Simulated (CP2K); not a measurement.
# AM1 run of C2H7NSi (SMILES C=N[SiH2]C), part 2 of 2

CP2K 2026.2. The steps go on from the part before.

### Step 3. The doublet cation at the same level

File molecule.pdb:

```
HETATM    1 C    MOL A   1      -0.763   2.027   0.390  1.00  0.00           C
HETATM    2 N    MOL A   1      -0.750   1.002  -0.336  1.00  0.00           N
HETATM    3 Si   MOL A   1      -0.379  -0.603   0.247  1.00  0.00          SI
HETATM    4 C    MOL A   1       1.069  -1.271  -0.713  1.00  0.00           C
HETATM    5 H    MOL A   1      -0.998   3.009  -0.040  1.00  0.00           H
HETATM    6 H    MOL A   1      -0.550   2.024   1.472  1.00  0.00           H
HETATM    7 H    MOL A   1      -0.075  -0.582   1.713  1.00  0.00           H
HETATM    8 H    MOL A   1      -1.590  -1.435   0.023  1.00  0.00           H
HETATM    9 H    MOL A   1       0.850  -1.270  -1.783  1.00  0.00           H
HETATM   10 H    MOL A   1       1.293  -2.296  -0.408  1.00  0.00           H
HETATM   11 H    MOL A   1       1.960  -0.662  -0.546  1.00  0.00           H
END
```

File molecule.inp:

```
&force_eval
  method QS
  &dft
    charge 1
    multiplicity 2
    uks T
    &qs
      method AM1
      eps_default 1.0E-10
      &se
        &coulomb
          cutoff [angstrom] 50
          rc_range [angstrom] 0
        &end coulomb
        &exchange
          cutoff [angstrom] 50
          rc_range [angstrom] 0
        &end exchange
      &end se
    &end qs
    &poisson
      periodic NONE
      poisson_solver ANALYTIC
    &end poisson
    &scf
      scf_guess ATOMIC
      eps_scf 1.0E-06
      max_scf 150
      added_mos 4
      &diagonalization
        algorithm STANDARD
      &end diagonalization
      &mixing
        method DIRECT_P_MIXING
        alpha 0.4
      &end mixing
    &end scf
    &print
      &moments
        periodic F
        reference COM
        max_moment 1
      &end moments
      &mo ON
        energies T
        occupation_numbers T
        ndigits 6
        &each
          qs_scf 0
        &end each
        add_last NUMERIC
      &end mo
      &hirshfeld OFF
      &end hirshfeld
    &end print
  &end dft
  &subsys
    &cell
      abc 15.6 17.3 15.5
      periodic NONE
    &end cell
    &topology
      coord_file_name molecule.pdb
      coord_file_format PDB
      conn_file_format OFF
      &center_coordinates
      &end center_coordinates
    &end topology
  &end subsys
&end force_eval
&global
  project molecule
  run_type ENERGY
  print_level MEDIUM
&end global
```

The run is started by

```sh
$ OMP_NUM_THREADS=1 cp2k.psmp -i molecule.inp > molecule.out 2>&1
```

The log of the run:

```text
CP2K| version string:                                       CP2K version 2026.2
 CP2K| Input file name                                              molecule.inp

 GLOBAL| Basis set file name                                           BASIS_SET
 GLOBAL| Potential file name                                           POTENTIAL
 GLOBAL| Coordinate file name                                       molecule.pdb
 GLOBAL| Method name                                                        CP2K
 GLOBAL| Project name                                                   molecule
 GLOBAL| Run type                                                         ENERGY
 GLOBAL| FFT library                                                       FFTW3
 GLOBAL| Diagonalization library                                       ScaLAPACK
 GLOBAL| Global print level                                               MEDIUM
 GLOBAL| Total number of message passing processes                             1
 GLOBAL| Number of threads for this process                                    1
 GLOBAL| CPU model name                                            AMD EPYC 7B13

 CELL| Volume [angstrom^3]:                                          4183.140000
 CELL| Vector a [angstrom]:      15.600     0.000     0.000   |a| =    15.600000
 CELL| Vector b [angstrom]:       0.000    17.300     0.000   |b| =    17.300000
 CELL| Vector c [angstrom]:       0.000     0.000    15.500   |c| =    15.500000
 CELL| Angle (b,c), alpha [degree]:                                    90.000000
 CELL| Angle (a,c), beta  [degree]:                                    90.000000
 CELL| Angle (a,b), gamma [degree]:                                    90.000000
 CELL| Numerically orthorhombic:                                             YES
 CELL| Periodicity                                                          NONE

                                   2008 - 2015

 SEMIEMPIRICAL|                             Coulomb Integral cutoff/taper values
 SEMIEMPIRICAL| Cutoff [a.u.]                                             94.486
 SEMIEMPIRICAL| Taper  [a.u.]                                             94.486
 SEMIEMPIRICAL| Range  [a.u.]                                              0.000

 SEMIEMPIRICAL|                            Exchange Integral cutoff/taper values
 SEMIEMPIRICAL| Cutoff [a.u.]                                             94.486
 SEMIEMPIRICAL| Taper  [a.u.]                                             94.486
 SEMIEMPIRICAL| Range  [a.u.]                                              0.000

 ATOMIC KIND INFORMATION

  1. Atomic kind: C                                     Number of atoms:       2

     Orbital Basis Set                                             Carbon_STO-6G

       Number of orbital shell sets:                                           2
       Number of orbital shells:                                               2
       Number of primitive Cartesian functions:                               12
       Number of Cartesian basis functions:                                    4
       Number of spherical basis functions:                                    4
       Norm type:                                                              2

     AE Potential information for                                         Carbon
       Gaussian exponent of the core charge distribution:               3.373250
       Electronic configuration (s p d ...):                       2   2   0   0

  2. Atomic kind: N                                     Number of atoms:       1

     Orbital Basis Set                                           Nitrogen_STO-6G

       Number of orbital shell sets:                                           2
       Number of orbital shells:                                               2
       Number of primitive Cartesian functions:                               12
       Number of Cartesian basis functions:                                    4
       Number of spherical basis functions:                                    4
       Norm type:                                                              2

     AE Potential information for                                       Nitrogen
       Gaussian exponent of the core charge distribution:               3.555556
       Electronic configuration (s p d ...):                       2   3   0   0

  3. Atomic kind: SI                                    Number of atoms:       1

     Orbital Basis Set                                            Silicon_STO-6G

       Number of orbital shell sets:                                           2
       Number of orbital shells:                                               2
       Number of primitive Cartesian functions:                               12
       Number of Cartesian basis functions:                                    4
       Number of spherical basis functions:                                    4
       Norm type:                                                              2

     AE Potential information for                                        Silicon
       Gaussian exponent of the core charge distribution:               1.623245
       Electronic configuration (s p d ...):                       2   2   0   0

  4. Atomic kind: H                                     Number of atoms:       7

     Orbital Basis Set                                           Hydrogen_STO-6G

       Number of orbital shell sets:                                           1
       Number of orbital shells:                                               1
       Number of primitive Cartesian functions:                                6
       Number of Cartesian basis functions:                                    1
       Number of spherical basis functions:                                    1
       Norm type:                                                              2

     AE Potential information for                                       Hydrogen
       Gaussian exponent of the core charge distribution:              12.500000
       Electronic configuration (s p d ...):                       1   0   0   0

 MOLECULE KIND INFORMATION

 All atoms are their own molecule, skipping detailed information

 TOTAL NUMBERS AND MAXIMUM NUMBERS

  Total number of            - Atomic kinds:                                   4
                             - Atoms:                                         11
                             - Shell sets:                                    15
                             - Shells:                                        15
                             - Primitive Cartesian functions:                 90
                             - Cartesian basis functions:                     23
                             - Spherical basis functions:                     23

  Maximum angular momentum of the orbital basis functions:                     1

 MODULE QUICKSTEP: ATOMIC COORDINATES IN ANGSTROM

   Atom Kind Element         X             Y             Z       Z(eff)     Mass
      1    1 C     6      6.852000     10.320500      8.175000   4.0000  12.0107
      2    2 N     7      6.865000      9.295500      7.449000   5.0000  14.0067
      3    3 SI   14      7.236000      7.690500      8.032000   4.0000  28.0855
[... 7 lines of this table left out ...]
     11    4 H     1      9.575000      7.631500      7.239000   1.0000   1.0079

 SCF PARAMETERS         Density guess:                                    ATOMIC
                        --------------------------------------------------------
                        max_scf:                                             150
                        max_scf_history:                                       0
                        max_diis:                                              4
                        --------------------------------------------------------
                        eps_scf:                                        1.00E-06
                        eps_scf_history:                                0.00E+00
                        eps_diis:                                       1.00E-01
                        eps_eigval:                                     1.00E-05
                        --------------------------------------------------------
                        level_shift [a.u.]:                             0.000000
                        added MOs                                         4    4
                        --------------------------------------------------------
                        Mixing method:                           DIRECT_P_MIXING
                        --------------------------------------------------------
                        No outer SCF

 PW_GRID| Information for grid number                                          1
 PW_GRID| Cutoff [a.u.]                                                      1.0
 PW_GRID| spherical cutoff:                                                   NO
 PW_GRID|   Bounds   1             -7       7                Points:          15
 PW_GRID|   Bounds   2             -7       7                Points:          15
 PW_GRID|   Bounds   3             -7       7                Points:          15
 PW_GRID| Volume element (a.u.^3)   8.364         Volume (a.u.^3)     28229.2283
 PW_GRID| Grid span                                                    FULLSPACE

 POISSON| Solver                                                        ANALYTIC
 POISSON| Periodicity                                                       NONE

 Extrapolation method: initial_guess

 Spin 1

 Number of electrons:                                                         12
 Number of occupied orbitals:                                                 12
 Number of molecular orbitals:                                                16

 Spin 2

 Number of electrons:                                                         11
 Number of occupied orbitals:                                                 11
 Number of molecular orbitals:                                                15

 Number of orbital functions:                                                 23
 Number of independent orbital functions:                                     23

 SCF WAVEFUNCTION OPTIMIZATION

  Step     Update method      Time    Convergence         Total energy    Change
  ------------------------------------------------------------------------------
     1 P_Mix/Diag. 0.40E+00    0.0     0.42466838       -16.7433810867 -1.67E+01
     2 P_Mix/Diag. 0.40E+00    0.0     0.27216871       -18.8534772424 -2.11E+00
     3 P_Mix/Diag. 0.40E+00    0.0     0.17460289       -20.4299106544 -1.58E+00
     4 P_Mix/Diag. 0.40E+00    0.0     0.12469187       -21.4953675702 -1.07E+00
     5 P_Mix/Diag. 0.40E+00    0.0     0.11629126       -22.1809642051 -6.86E-01
     6 P_Mix/Diag. 0.40E+00    0.0     0.10221548       -22.6109342331 -4.30E-01
     7 P_Mix/Diag. 0.40E+00    0.0     0.08756272       -22.8769788200 -2.66E-01
     8 DIIS/Diag.  0.39E-02    0.0     0.18545956       -23.0405405111 -1.64E-01
     9 P_Mix/Diag. 0.40E+00    0.0     0.00723605       -23.3061965014 -2.66E-01
    10 DIIS/Diag.  0.91E-03    0.0     0.01140107       -23.3062866140 -9.01E-05
    11 DIIS/Diag.  0.18E-02    0.0     0.00817610       -23.3066282922 -3.42E-04
    12 DIIS/Diag.  0.24E-02    0.0     0.00089670       -23.3064548985  1.73E-04
    13 DIIS/Diag.  0.23E-02    0.0     0.00038047       -23.3064788942 -2.40E-05
    14 DIIS/Diag.  0.23E-02    0.0     0.01599992       -23.3064868188 -7.92E-06
    15 DIIS/Diag.  0.90E-03    0.0     0.00796278       -23.3068048007 -3.18E-04
    16 DIIS/Diag.  0.35E-03    0.0     0.00184146       -23.3068603982 -5.56E-05
    17 DIIS/Diag.  0.22E-03    0.0     0.00144296       -23.3068644452 -4.05E-06
    18 DIIS/Diag.  0.10E-03    0.0     0.00062485       -23.3068658428 -1.40E-06
    19 DIIS/Diag.  0.50E-04    0.0     0.00043177       -23.3068661019 -2.59E-07
    20 DIIS/Diag.  0.25E-04    0.0     0.00014713       -23.3068662138 -1.12E-07
    21 DIIS/Diag.  0.16E-04    0.0     0.00014093       -23.3068662457 -3.19E-08
    22 DIIS/Diag.  0.67E-05    0.0     0.00003932       -23.3068662615 -1.58E-08
    23 DIIS/Diag.  0.35E-05    0.0     0.00001916       -23.3068662636 -2.06E-09
    24 DIIS/Diag.  0.29E-05    0.0     0.00000746       -23.3068662640 -4.89E-10
    25 DIIS/Diag.  0.22E-05    0.0     0.00001089       -23.3068662642 -1.36E-10
    26 DIIS/Diag.  0.13E-05    0.0     0.00000499       -23.3068662643 -9.70E-11
    27 DIIS/Diag.  0.94E-06    0.0     0.00000480       -23.3068662643 -2.65E-11
    28 DIIS/Diag.  0.59E-06    0.0     0.00000131       -23.3068662643 -1.64E-11
    29 DIIS/Diag.  0.48E-06    0.0     0.00000383       -23.3068662643 -1.70E-12
    30 DIIS/Diag.  0.18E-06    0.0     0.00000098       -23.3068662643 -6.57E-12

  *** SCF run converged in    30 steps ***

  Core-core repulsion energy [eV]:                           1406.97706812230990
  Core Hamiltonian energy [eV]:                              -957.99112362164635
  Two-electron integral energy [eV]:                        -2166.39605782521539
  Electronic energy [eV]:                                   -2041.18915253425394

  Total energy [eV]:                                         -634.21208441194403

  Atomic reference energy [eV]:                               643.05291731010720
  Heat of formation [kcal/mol]:                               203.87446607485424

 MO| ALPHA EIGENVALUES AND OCCUPATION NUMBERS
 MO|
 MO|  Index      Eigenvalue [a.u.]        Eigenvalue [eV]             Occupation
 MO|      1              -1.628797             -44.321824               1.000000
 MO|      2              -1.223721             -33.299134               1.000000
 MO|      3              -1.120753             -30.497237               1.000000
[... 12 lines of this table left out ...]
 MO|     16              -0.115533              -3.143824               0.000000
 MO| Sum:                                                              12.000000
 MO| E(Fermi):           -0.595277 a.u.        -16.198313 eV
 MO| Band gap:            0.368093 a.u.         10.016307 eV

 MO| BETA EIGENVALUES AND OCCUPATION NUMBERS
 MO|
 MO|  Index      Eigenvalue [a.u.]        Eigenvalue [eV]             Occupation
 MO|      1              -1.586484             -43.170428               1.000000
 MO|      2              -1.222591             -33.268401               1.000000
 MO|      3              -1.086189             -29.556693               1.000000
[... 11 lines of this table left out ...]
 MO|     15              -0.127321              -3.464589               0.000000
 MO| Sum:                                                              11.000000
 MO| E(Fermi):           -0.594431 a.u.        -16.175303 eV
 MO| Band gap:            0.291091 a.u.          7.920982 eV

 POPULATION ANALYSIS

 # Atom  Element  Kind  Atomic population (alpha,beta)   Net charge  Spin moment
      1     C        1           1.886078     2.106853     0.007069    -0.220775
      4     C        1           2.269197     2.258278    -0.527475     0.010920
      2     N        2           3.045342     2.090922    -0.136263     0.954420
[... 7 lines of this table left out ...]
     11     H        4           0.442725     0.443347     0.113928    -0.000622
 # Total charge and spin        12.000000    11.000000     1.000000

 SE_DIPOLE| Dipole type                                             non-periodic
 SE_DIPOLE| Moment [a.u.]           0.50687796      -1.82350001      -0.76371810
 SE_DIPOLE| Moment [Debye]          1.28835515      -4.63487426      -1.94117760
 SE_DIPOLE| Derivative [a.u.]       0.00000000       0.00000000       0.00000000

 ENERGY| Total FORCE_EVAL ( QS ) energy [hartree]            -23.306866264324050

 MEMORY| Estimated peak process memory [MiB]                                 186

 -------------------------------------------------------------------------------
 ----                             MULTIGRID INFO                            ----
 -------------------------------------------------------------------------------
 total grid count     :          1806              cutoff [a.u.]            1.00

 -------------------------------------------------------------------------------
 -                                                                             -
 -                                T I M I N G                                  -
 -                                                                             -
 -------------------------------------------------------------------------------
 SUBROUTINE                       CALLS  ASD         SELF TIME        TOTAL TIME
                                MAXIMUM       AVERAGE  MAXIMUM  AVERAGE  MAXIMUM
 CP2K                                 1  1.0    0.005    0.005    0.115    0.115
 qs_energies                          1  2.0    0.000    0.000    0.101    0.101
 scf_env_do_scf                       1  3.0    0.000    0.000    0.099    0.099
 scf_env_do_scf_inner_loop           30  4.0    0.002    0.002    0.099    0.099
 qs_scf_new_mos                      30  5.0    0.000    0.000    0.074    0.074
 calculate_dm_sparse                 60  6.0    0.000    0.000    0.042    0.042
 cp_dbcsr_plus_fm_fm_t               60  7.0    0.001    0.001    0.042    0.042
 dbcsr_multiply_generic              60  8.0    0.002    0.002    0.032    0.032
 qs_ks_update_qs_env                 30  5.0    0.000    0.000    0.020    0.020
 rebuild_ks_matrix                   30  6.0    0.000    0.000    0.019    0.019
 build_se_fock_matrix                30  7.0    0.000    0.000    0.019    0.019
 make_m2s                           120  9.0    0.001    0.001    0.018    0.018
 build_fock_matrix_coulomb           30  8.0    0.004    0.004    0.014    0.014
 eigensolver_simple                  60  6.0    0.002    0.002    0.012    0.012
 dbcsr_complete_redistribute        180  8.3    0.006    0.006    0.012    0.012
 -------------------------------------------------------------------------------

 -------------------------------------------------------------------------------
```

It took 1.1 s on 1 thread of AMD EPYC 7B13 (Zen 3), shared host; peak memory 0.26 GiB.

### Step 4. Results

The summary covers parts 1 to 2.

At AM1:

```
                                          quantity           value
                     singlet C2H7NSi: total energy    -23.63587 Eh
                    singlet C2H7NSi: dipole moment          1.35 D
                      singlet C2H7NSi: HOMO energy        -9.66 eV
                      singlet C2H7NSi: LUMO energy         0.82 eV
                    singlet C2H7NSi: HOMO–LUMO gap        10.49 eV
                singlet C2H7NSi: heat of formation   -2.6 kcal/mol
                      doublet cation: total energy    -23.30687 Eh
doublet cation: HOMO energy (highest over α and β)       -16.18 eV
 doublet cation: LUMO energy (lowest over α and β)        -8.25 eV
                 doublet cation: heat of formation  203.9 kcal/mol
vertical ionisation energy (to the doublet cation)        8.953 eV
```

In words: Removing an electron at fixed nuclei costs 8.95 eV (864 kJ/mol).
